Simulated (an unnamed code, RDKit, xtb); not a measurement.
**Isomers of C4H8FNS, a sample narrowed down**

Which of a sample of isomers of C4H8FNS is the most stable in the gas at 298.15 K, and what are its properties? The sample is small against all isomers, and the most stable one of this formula need not be in it.

Plan: many cheap relaxations first (GFN2-xTB), then density-functional screening, relaxation at PBE0-D3(BJ)/def2-SVP, vibrations (at GFN2-xTB) and a final energy. The numbers are computed, not measured.

### 1 Drawing up candidates

Isomers were taken from a list of plausible structures; this is a sample, not all of them. That gives 8 candidates.

```csv
label,SMILES,spin
c076,NC[C@@H]1[C@H](F)[C@H]1S,singlet
c164,N=CCCSCF,singlet
c352,CC[C@H](F)C(N)=S,singlet
c372,C=C(CN)SCF,singlet
c423,CS/C(F)=C\CN,singlet
c596,NC(=S)CCCF,singlet
c661,FC/C=N/CCS,singlet
c901,CC(=N)CSCF,singlet
```

Candidates are built by distance geometry, with a force field where one applies, in up to four conformers (letters a to d).

### 2 Cheap relaxation of all starts

All 31 starts are relaxed the same way. One of them, c164b (taken from a list of plausible isomers, embedded by distance geometry and MMFF94), in full:

Contents of start.xyz:

```xyz
15
c164b
C      0.037769    -0.686508     0.579819
C      0.548157    -1.867530    -0.243711
C      0.500584    -1.621580    -1.709688
C      1.859553     0.819280    -1.727077
F      2.258275     0.715314    -0.388188
N     -0.866920     0.085147     0.193232
S      1.985683    -0.838072    -2.450952
H     -1.111267     0.809689     0.906555
H      0.463017    -0.570474     1.594248
H      1.602119    -2.082106     0.092954
H     -0.015252    -2.716351     0.049726
H      0.406346    -2.586935    -2.203470
H     -0.373692    -1.079025    -2.045929
H      2.532214     1.447497    -2.257015
H      0.810514     1.189727    -1.798542
```

On the command line:

```console
$ xtb start.xyz --gfn 2 --opt
```

The log of the run, cut to the lines that bear on the results:

```text
* xtb version 6.7.1
[...]
          :  # basis functions                  42          :
[...]
          :  # electrons                        42          :
[...]
          :  Hamiltonian                  GFN2-xTB          :
[...]
          :  net charge                          0          :
          :  unpaired electrons                  0          :
[...]
   *** convergence criteria satisfied after 11 iterations ***
[...]
   *** GEOMETRY OPTIMIZATION CONVERGED AFTER 14 ITERATIONS ***
[...]
   *** convergence criteria satisfied after 3 iterations ***
[...]
         ::                     SUMMARY                     ::
         :::::::::::::::::::::::::::::::::::::::::::::::::::::
         :: total energy             -23.499200824190 Eh    ::
         :: gradient norm              0.000936578644 Eh/a0 ::
         :: HOMO-LUMO gap              3.433776968021 eV    ::
         ::.................................................::
         :: SCC energy               -23.733515477555 Eh    ::
         :: -> isotropic ES            0.026842429901 Eh    ::
         :: -> anisotropic ES         -0.001639974212 Eh    ::
         :: -> anisotropic XC          0.014177715100 Eh    ::
         :: -> dispersion             -0.010832409489 Eh    ::
         :: repulsion energy           0.234314653365 Eh    ::
         :: add. restraining           0.000000000000 Eh    ::
         :: total charge              -0.000000000000 e     ::
         :::::::::::::::::::::::::::::::::::::::::::::::::::::
[...]
        21        2.0000           -0.3721504             -10.1267 (HOMO)
        22                         -0.2459614              -6.6930 (LUMO)
[...]
     #   Z          covCN         q      C6AA      α(0)
     1   6          2.814     0.108    25.595     8.289
     2   6          3.830    -0.061    21.658     6.622
     3   6          3.796    -0.011    20.777     6.491
     4   6          3.602     0.144    18.764     6.264
     5   9          0.798    -0.244    11.695     4.040
     6   7          1.776    -0.313    28.941     7.967
     7  16          1.979    -0.183   148.824    20.532
     8   1          0.860     0.143     1.446     1.884
     9   1          0.924     0.004     2.982     2.701
    10   1          0.924     0.074     2.047     2.237
    11   1          0.924     0.059     2.216     2.328
    12   1          0.925     0.059     2.209     2.324
    13   1          0.925     0.074     2.037     2.232
    14   1          0.924     0.067     2.124     2.279
[...]
     #   Z sym  total        # sym  WBO       # sym  WBO       # sym  WBO
 ---------------------------------------------------------------------------
     1   6      3.964 --     6      1.953     2      1.029     9      0.946
     2   6      3.997 --     1      1.029     3      1.011    10      0.952
                            11      0.944
     3   6      3.975 --     2      1.011     7      0.991    12      0.971
                            13      0.967
     4   6      3.898 --     7      0.999    14      0.967    15      0.959
                             5      0.949
     5   9      1.027 --     4      0.949
     6   7      3.032 --     1      1.953     8      0.952
     7  16      2.109 --     4      0.999     3      0.991
     8   1      0.979 --     6      0.952
     9   1      1.000 --     1      0.946
    10   1      0.995 --     2      0.952
[...]
molecular dipole:
                 x           y           z       tot (Debye)
 q only:       -0.577      -0.304      -0.094
   full:       -0.777      -0.188       0.538       2.450
molecular quadrupole (traceless):
[...]
          | TOTAL ENERGY              -23.499200824190 Eh   |
          | GRADIENT NORM               0.000936578644 Eh/α |
          | HOMO-LUMO GAP               3.433776968021 eV   |
           -------------------------------------------------
[...]
```

### 3 The minima found

31 of the 31 relaxations converged; 1 ended on a minimum already found. 30 distinct structures remain, the lowest 22 here:

```csv
label,start,SMILES after,spin,energy (kcal/mol)
c352b,drawn,CC[C@H](F)C(N)=S,singlet,0.0
c352a,drawn,CC[C@H](F)C(N)=S,singlet,0.0
c352c,drawn,CC[C@H](F)C(N)=S,singlet,0.3
c596b,drawn,NC(=S)CCCF,singlet,0.5
c596d,drawn,NC(=S)CCCF,singlet,1.3
c596c,drawn,NC(=S)CCCF,singlet,1.6
c596a,drawn,NC(=S)CCCF,singlet,1.7
c901c,drawn,CC(=N)CSCF,singlet,18.6
c661a,drawn,FC/C=N/CCS,singlet,18.6
c661b,drawn,FC/C=N/CCS,singlet,18.6
c901d,drawn,CC(=N)CSCF,singlet,18.7
c661d,drawn,FC/C=N/CCS,singlet,18.8
c661c,drawn,FC/C=N/CCS,singlet,18.8
c901a,drawn,CC(=N)CSCF,singlet,19.4
c901b,drawn,CC(=N)CSCF,singlet,20.1
c076c,drawn,NC[C@@H]1[C@H](F)[C@H]1S,singlet,25.4
c164b,drawn,N=CCCSCF,singlet,26.1
c076a,drawn,NC[C@@H]1[C@H](F)[C@H]1S,singlet,26.3
c076b,drawn,NC[C@@H]1[C@H](F)[C@H]1S,singlet,26.8
c164d,drawn,N=CCCSCF,singlet,26.8
c164c,drawn,N=CCCSCF,singlet,27.3
c164a,drawn,N=CCCSCF,singlet,27.3
```

### 4 Screening with a density functional

A choice of the minima (the low ones first, few conformers of a pattern, up to a cap) and the lowest that fell apart get a single point at r2SCAN-D4/def2-SVP on the tight-binding geometry, and one at HF/STO-3G for comparison. The lowest singlets are also tried as triplets at the same geometry (label ending in t). Within 30 kcal/mol but not screened, among others: c352c, c596c, c596a, c661d, c661c, c901a, c901b, c076b, c164c, c164a and 1 more. The first, c352b:

Contents of input.yaml:

```yaml
crystal:
  periodic: [false, false, false]
  atoms:
    - {symbol: C, position_ang: [0.099134, -0.062724, 2.293327]}
    - {symbol: C, position_ang: [0.929467, 0.907879, 1.462199]}
    - {symbol: C, position_ang: [0.696136, 0.723416, -0.039353]}
    - {symbol: C, position_ang: [1.031446, -0.674143, -0.496855]}
    - {symbol: F, position_ang: [-0.625239, 1.012809, -0.340229]}
    - {symbol: "N", position_ang: [0.013407, -1.444613, -0.888758]}
    - {symbol: S, position_ang: [2.582649, -1.197262, -0.473440]}
    - {symbol: H, position_ang: [0.242915, 0.138402, 3.351405]}
    - {symbol: H, position_ang: [-0.958201, 0.047574, 2.062239]}
    - {symbol: H, position_ang: [0.397399, -1.089928, 2.095176]}
    - {symbol: H, position_ang: [1.992413, 0.757014, 1.651277]}
    - {symbol: H, position_ang: [0.669601, 1.935889, 1.720300]}
    - {symbol: H, position_ang: [1.301758, 1.441817, -0.605914]}
    - {symbol: H, position_ang: [0.204848, -2.375628, -1.220681]}
    - {symbol: H, position_ang: [-0.926649, -1.082907, -0.925495]}
basis:
  gaussian:
    orbitals: def2-SVP
scf:
  lower_state_search: "off"
hamiltonian:
  xc: {name: r2SCAN}
  dispersion: d4
```

On the command line:

```console
$ dft run input.yaml --threads 4 --pin off --max-ram 7830MiB --events-out events.jsonl --progress --plain --runs-dir runs
```

The log of the run, cut to the lines that bear on the results:

```text
Warning: RAYON_NUM_THREADS=4 ignored (pool sized by the plan → 4); use --threads N
Functional definition: r2SCAN
  name "r2SCAN"
[...]
1621 factors; their error is unknown
[...]
mean field -19306.13141853 eV, -709.4872434651 hartree, gradient 7.1e-6 eV, S^2 0.000000; 0 other end points of the search recorded, 0 dependent functions left out
reference -19306.13142855 eV, -709.4872438334 hartree; 32, 32 occupied and 110, 110 virtual orbitals, 1621 factors
Total energy: -19306.22997771 eV, -709.4908654483 hartree
Checks for a lower state left out: stability, starts, cluster_reference, orbital_swaps, neighbouring_geometries, increment
```

Run time: 1.9 s. Hardware: 4 threads of Arm Neoverse V1, shared host; peak memory 0.19 GiB.

Relative energies in kcal/mol, each column from its lowest structure that stays in one piece:

```csv
label,SMILES,spin,GFN2-xTB,HF/STO-3G,r2SCAN-D4/def2-SVP
c352b,CC[C@H](F)C(N)=S,singlet,0.0,2.6,0.0
c352a,CC[C@H](F)C(N)=S,singlet,0.0,2.1,0.7
c596b,NC(=S)CCCF,singlet,0.5,5.4,4.2
c596d,NC(=S)CCCF,singlet,1.3,5.0,6.7
c901d,CC(=N)CSCF,singlet,18.7,0.0,26.1
c901c,CC(=N)CSCF,singlet,18.6,0.3,26.6
c164b,N=CCCSCF,singlet,26.1,6.9,31.5
c661a,FC/C=N/CCS,singlet,18.6,9.2,34.3
c661b,FC/C=N/CCS,singlet,18.6,9.5,34.6
c164d,N=CCCSCF,singlet,26.8,4.8,35.1
c423c,CS/C(F)=C\CN,singlet,28.5,4.7,35.3
c423d,CS/C(F)=C\CN,singlet,28.8,7.8,35.9
c076c,NC[C@@H]1[C@H](F)[C@H]1S,singlet,25.4,11.7,39.5
c076a,NC[C@@H]1[C@H](F)[C@H]1S,singlet,26.3,12.3,40.8
c352bt,CC[C@H](F)C(N)=S,triplet,–,–,77.4
c596bt,NC(=S)CCCF,triplet,–,–,79.5
```

Measured from c352b, GFN2-xTB misplaces c661b by 16 kcal/mol against r2SCAN-D4/def2-SVP, so minima dropped on its energies alone could hide the lowest isomer.

### 5 Third filter: density-functional geometries

3 candidates are relaxed at PBE0-D3(BJ)/def2-SVP (chosen among the lowest in one piece, one conformer a pattern). The first, c352b:

Contents of input.yaml:

```yaml
crystal:
  periodic: [false, false, false]
  atoms:
    - symbol: C
      position_ang: [0.099134, -0.062724, 2.293327]
    - symbol: C
      position_ang: [0.929467, 0.907879, 1.462199]
    - symbol: C
      position_ang: [0.696136, 0.723416, -0.039353]
    - symbol: C
      position_ang: [1.031446, -0.674143, -0.496855]
    - symbol: F
      position_ang: [-0.625239, 1.012809, -0.340229]
    - symbol: N
      position_ang: [0.013407, -1.444613, -0.888758]
    - symbol: S
      position_ang: [2.582649, -1.197262, -0.473440]
    - symbol: H
      position_ang: [0.242915, 0.138402, 3.351405]
    - symbol: H
      position_ang: [-0.958201, 0.047574, 2.062239]
    - symbol: H
      position_ang: [0.397399, -1.089928, 2.095176]
    - symbol: H
      position_ang: [1.992413, 0.757014, 1.651277]
    - symbol: H
      position_ang: [0.669601, 1.935889, 1.720300]
    - symbol: H
      position_ang: [1.301758, 1.441817, -0.605914]
    - symbol: H
      position_ang: [0.204848, -2.375628, -1.220681]
    - symbol: H
      position_ang: [-0.926649, -1.082907, -0.925495]
basis:
  gaussian:
    orbitals: def2-SVP
magnetization:
  spin_polarized: false
  initial_magnetization: 0
hamiltonian:
  xc: pbe0
  dispersion: d3bj
scf:
  lower_state_search: off
relax:
  f_tol: 0.006
```

On the command line:

```console
$ dft run input.yaml --threads 4 --pin off --max-ram 7830MiB --events-out events.jsonl --progress --plain --runs-dir runs
```

The log of the run, cut to the lines that bear on the results:

```text
Warning: RAYON_NUM_THREADS=4 ignored (pool sized by the plan → 4); use --threads N
[...]
Functional definition: PBE0
  name "PBE0"
[...]
1588 factors; integrals over basis functions are off by at most 3.3e-4 eV
[...]
mean field -19298.29717511 eV, -709.1993403297 hartree, gradient 2.9e-6 eV, S^2 0.000000; 0 other end points of the search recorded, 0 dependent functions left out
[...]
reference -19298.29720182 eV, -709.1993413114 hartree; 32, 32 occupied and 110, 110 virtual orbitals, 1588 factors
relax step   1: F+E_penalty+E_count = -19298.63502535 eV  Δ(F+E_penalty+E_count) = +0.000e0 eV  max|allowed force component| = 5.698e-1 eV/Å  Δτ_max = 0.0000 Å  (16 SCF iters, accepted)
[...]
relax step   3: F+E_penalty+E_count = -19298.68161637 eV  Δ(F+E_penalty+E_count) = -5.928e-3 eV  max|allowed force component| = 1.738e-1 eV/Å  Δτ_max = 0.0452 Å  (22 SCF iters, accepted)
[...]
Atom 6 at     2.593847    -1.253709    -0.370541 Å, force     0.000248    -0.001118    -0.000222 eV/Å
Atom 7 at     0.277073     0.196633     3.405950 Å, force     0.000052     0.000346    -0.000248 eV/Å
Atom 8 at    -0.958598     0.041758     2.137519 Å, force    -0.000185    -0.000377     0.001151 eV/Å
Atom 9 at     0.424798    -1.085148     2.186834 Å, force    -0.000064     0.000416    -0.000072 eV/Å
Atom 10 at     1.996989     0.774858     1.620308 Å, force     0.000252    -0.000224    -0.000512 eV/Å
Atom 11 at     0.669607     1.952637     1.680292 Å, force     0.000242    -0.000487     0.000090 eV/Å
Atom 12 at     1.254348     1.401504    -0.621279 Å, force    -0.000628     0.001261    -0.001272 eV/Å
Atom 13 at     0.194441    -2.347263    -1.336703 Å, force     0.000228    -0.000733    -0.000764 eV/Å
Atom 14 at    -0.895529    -0.992083    -1.048562 Å, force    -0.001237     0.000663    -0.000837 eV/Å
Dipole moment:    -0.570504     0.023662    -0.047170 e Å
Checks for a lower state left out: stability, starts, cluster_reference, orbital_swaps, neighbouring_geometries, increment
```

It took 24 s on 4 threads of Arm Neoverse V1, shared host; peak memory 0.38 GiB.

Energy change by step (eV): 0.0000, -0.0407, -0.0466, -0.0483, -0.0491, -0.0498, -0.0500, 0.1983, -0.0501, -0.0502.

After the run. Bond lengths: C1–C2 1.519 Å, C2–C3 1.518 Å, C3–C4 1.519 Å, C3–F5 1.392 Å, C4–N6 1.332 Å, C4–S7 1.649 Å, C1–H8 1.099 Å, C1–H9 1.100 Å, C1–H10 1.101 Å, C2–H11 1.100 Å, C2–H12 1.102 Å, C3–H13 1.102 Å, N6–H14 1.012 Å, N6–H15 1.013 Å. Some angles: C1–C2–C3 113.3°, C2–C3–C4 113.1°, C2–C3–F5 109.2°, C4–C3–F5 109.4°, C3–C4–N6 114.2°, C3–C4–S7 120.8°, N6–C4–S7 124.9°, C1–C2–H11 110.9°, C1–C2–H12 110.8°, C3–C2–H11 106.8°.

### 6 The relaxed candidates

```csv
label,spin,r2SCAN-D4/def2-SVP (kcal/mol),"PBE0-D3(BJ)/def2-SVP, relaxed (kcal/mol)",time
c352b,singlet,0.0,0.0,24 s
c596b,singlet,4.2,3.7,28 s
c901d,singlet,26.1,24.5,38 s
```

c352b: Bond lengths: C1–C2 1.519 Å, C2–C3 1.518 Å, C3–C4 1.519 Å, C3–F5 1.392 Å, C4–N6 1.332 Å, C4–S7 1.649 Å, C1–H8 1.099 Å, C1–H9 1.100 Å, C1–H10 1.101 Å, C2–H11 1.100 Å, C2–H12 1.102 Å, C3–H13 1.102 Å, N6–H14 1.012 Å, N6–H15 1.013 Å. Some angles: C1–C2–C3 113.3°, C2–C3–C4 113.1°, C2–C3–F5 109.2°, C4–C3–F5 109.4°, C3–C4–N6 114.2°, C3–C4–S7 120.8°, N6–C4–S7 124.9°, C1–C2–H11 110.9°, C1–C2–H12 110.8°, C3–C2–H11 106.8°.

c596b: Bond lengths: C1–C2 1.510 Å, C2–C3 1.531 Å, C3–C4 1.511 Å, C4–F5 1.387 Å, C1–N6 1.342 Å, C1–S7 1.650 Å, N6–H8 1.014 Å, N6–H9 1.013 Å, C2–H10 1.102 Å, C2–H11 1.097 Å, C3–H12 1.102 Å, C3–H13 1.102 Å, C4–H14 1.102 Å, C4–H15 1.103 Å. Some angles: C1–C2–C3 112.1°, C2–C1–N6 114.6°, C2–C1–S7 122.2°, N6–C1–S7 123.1°, C2–C3–C4 113.1°, C3–C4–F5 110.2°, C1–C2–H10 109.9°, C1–C2–H11 108.1°, C3–C2–H10 109.1°, C3–C2–H11 109.3°.

c901d: Bond lengths: C1–C2 1.500 Å, C2–C3 1.507 Å, C4–F5 1.370 Å, C2–N6 1.272 Å, C3–S7 1.822 Å, C4–S7 1.793 Å, C1–H8 1.099 Å, C1–H9 1.102 Å, C1–H10 1.101 Å, N6–H11 1.025 Å, C3–H12 1.099 Å, C3–H13 1.102 Å, C4–H14 1.102 Å, C4–H15 1.102 Å. Some angles: C1–C2–C3 116.9°, C1–C2–N6 126.4°, C3–C2–N6 116.7°, C2–C3–S7 113.3°, F5–C4–S7 112.8°, C3–S7–C4 99.8°, C2–C1–H8 111.3°, C2–C1–H9 110.9°, C2–C1–H10 109.2°, C2–C3–H12 108.7°.

### 7 Harmonic analysis of the finalists

The lowest few in one piece go on as finalists. In this search the thermal terms come from GFN2-xTB at its own nearest minimum. The first, c352b:

Contents of start.xyz:

```xyz
15
c352b
C      0.119125    -0.039025     2.343708
C      0.916385     0.902070     1.457303
C      0.667055     0.685137    -0.024108
C      1.042619    -0.709590    -0.493847
F     -0.676114     0.921108    -0.300760
N      0.025037    -1.411293    -0.990914
S      2.593847    -1.253709    -0.370541
H      0.277073     0.196633     3.405950
H     -0.958598     0.041758     2.137519
H      0.424798    -1.085148     2.186834
H      1.996989     0.774858     1.620308
H      0.669607     1.952637     1.680292
H      1.254348     1.401504    -0.621279
H      0.194441    -2.347263    -1.336703
H     -0.895529    -0.992083    -1.048562
```

On the command line:

```console
$ xtb start.xyz --gfn 2 --ohess tight
```

The log of the run, cut to the lines that bear on the results:

```text
* xtb version 6.7.1
[...]
          :  # basis functions                  42          :
[...]
          :  # electrons                        42          :
[...]
          :  Hamiltonian                  GFN2-xTB          :
[...]
          :  net charge                          0          :
          :  unpaired electrons                  0          :
[...]
   *** convergence criteria satisfied after 12 iterations ***
[...]
   *** GEOMETRY OPTIMIZATION CONVERGED AFTER 13 ITERATIONS ***
[...]
   *** convergence criteria satisfied after 3 iterations ***
[...]
         ::                     SUMMARY                     ::
         :::::::::::::::::::::::::::::::::::::::::::::::::::::
         :: total energy             -23.540760425948 Eh    ::
         :: gradient norm              0.000195288810 Eh/a0 ::
         :: HOMO-LUMO gap              2.256883272056 eV    ::
         ::.................................................::
         :: SCC energy               -23.782121597955 Eh    ::
         :: -> isotropic ES            0.031600458947 Eh    ::
         :: -> anisotropic ES          0.000737360458 Eh    ::
         :: -> anisotropic XC          0.006478492171 Eh    ::
         :: -> dispersion             -0.010535192096 Eh    ::
         :: repulsion energy           0.241361172007 Eh    ::
         :: add. restraining           0.000000000000 Eh    ::
         :: total charge              -0.000000000000 e     ::
         :::::::::::::::::::::::::::::::::::::::::::::::::::::
[...]
        21        2.0000           -0.3540414              -9.6340 (HOMO)
        22                         -0.2711023              -7.3771 (LUMO)
[...]
molecular dipole:
                 x           y           z       tot (Debye)
 q only:       -1.042      -0.091       0.202
   full:       -1.275      -0.015       0.093       3.248
molecular quadrupole (traceless):
[...]
          | TOTAL ENERGY              -23.540760425948 Eh   |
          | TOTAL ENTHALPY            -23.413618196739 Eh   |
          | TOTAL FREE ENERGY         -23.456322187405 Eh   |
          | GRADIENT NORM               0.000195262335 Eh/α |
[...]
```

### 8 Thermal terms of the finalists

As xtb prints them, at 298.15 K, with its own treatment of low modes:

```csv
label,SMILES,spin,lowest mode (cm⁻¹),zero-point (kcal/mol),G − E (kcal/mol)
c352b,CC[C@H](F)C(N)=S,singlet,43,73.9,53.0
c596b,NC(=S)CCCF,singlet,34,74.2,53.2
c901d,CC(=N)CSCF,singlet,55,72.6,50.9
```

### 9 The final energy

Each finalist gets a single point at CCSD(T)/def2-SVP + MP2/def2-TZVPP - MP2/def2-SVP.

c352b, CCSD(T)/def2-SVP:

Contents of input.yaml:

```yaml
crystal:
  periodic: [false, false, false]
  atoms:
    - {symbol: C, position_ang: [0.119125, -0.039025, 2.343708]}
    - {symbol: C, position_ang: [0.916385, 0.902070, 1.457303]}
    - {symbol: C, position_ang: [0.667055, 0.685137, -0.024108]}
    - {symbol: C, position_ang: [1.042619, -0.709590, -0.493847]}
    - {symbol: F, position_ang: [-0.676114, 0.921108, -0.300760]}
    - {symbol: "N", position_ang: [0.025037, -1.411293, -0.990914]}
    - {symbol: S, position_ang: [2.593847, -1.253709, -0.370541]}
    - {symbol: H, position_ang: [0.277073, 0.196633, 3.405950]}
    - {symbol: H, position_ang: [-0.958598, 0.041758, 2.137519]}
    - {symbol: H, position_ang: [0.424798, -1.085148, 2.186834]}
    - {symbol: H, position_ang: [1.996989, 0.774858, 1.620308]}
    - {symbol: H, position_ang: [0.669607, 1.952637, 1.680292]}
    - {symbol: H, position_ang: [1.254348, 1.401504, -0.621279]}
    - {symbol: H, position_ang: [0.194441, -2.347263, -1.336703]}
    - {symbol: H, position_ang: [-0.895529, -0.992083, -1.048562]}
basis:
  gaussian: {orbitals: def2-SVP}
correlation: {method: ccsd_t, frozen_orbitals: {C: 1, "N": 1, S: 5, H: 0, F: 1}}
```

On the command line:

```console
$ dft run input.yaml --threads 4 --pin off --max-ram 7830MiB --events-out events.jsonl --progress --plain --runs-dir runs
```

The log of the run, cut to the lines that bear on the results:

```text
Warning: RAYON_NUM_THREADS=4 ignored (pool sized by the plan → 4); use --threads N
Functional definition: HF
  name "HF"
[...]
1434 factors; integrals over basis functions are off by at most 1.4e-3 eV
[...]
mean field -19243.72700011 eV, -707.1939233875 hartree, gradient 1.4e-6 eV, S^2 0.000000; 0 other end points of the search recorded, 0 dependent functions left out
11 core orbitals not correlated: weight in the atoms' cores, before any rotation towards them, 1.000 or more for the frozen orbitals, at most 0.000 for the correlated occupied ones
reference -19243.72700011 eV, -707.1939233875 hartree; 21, 21 occupied and 110, 110 virtual orbitals, 1434 factors
second order -28.18317403 eV of doubles, -0.00000000 eV of singles
cycle   1  -28.97077656 eV  change   -7.9e-1 eV  update   1.3e-1
[...]
cycle  10  -29.87493368 eV  change    9.4e-6 eV  update   3.0e-5
perturbative correction -0.94994546 eV, -0.0349098516 hartree
Total energy: -19274.55187924 eV, -708.3267168017 hartree
```

It took 29 s on 4 threads of Arm Neoverse V1, shared host; peak memory 1.2 GiB.

(Continued in part 2 of 2.)
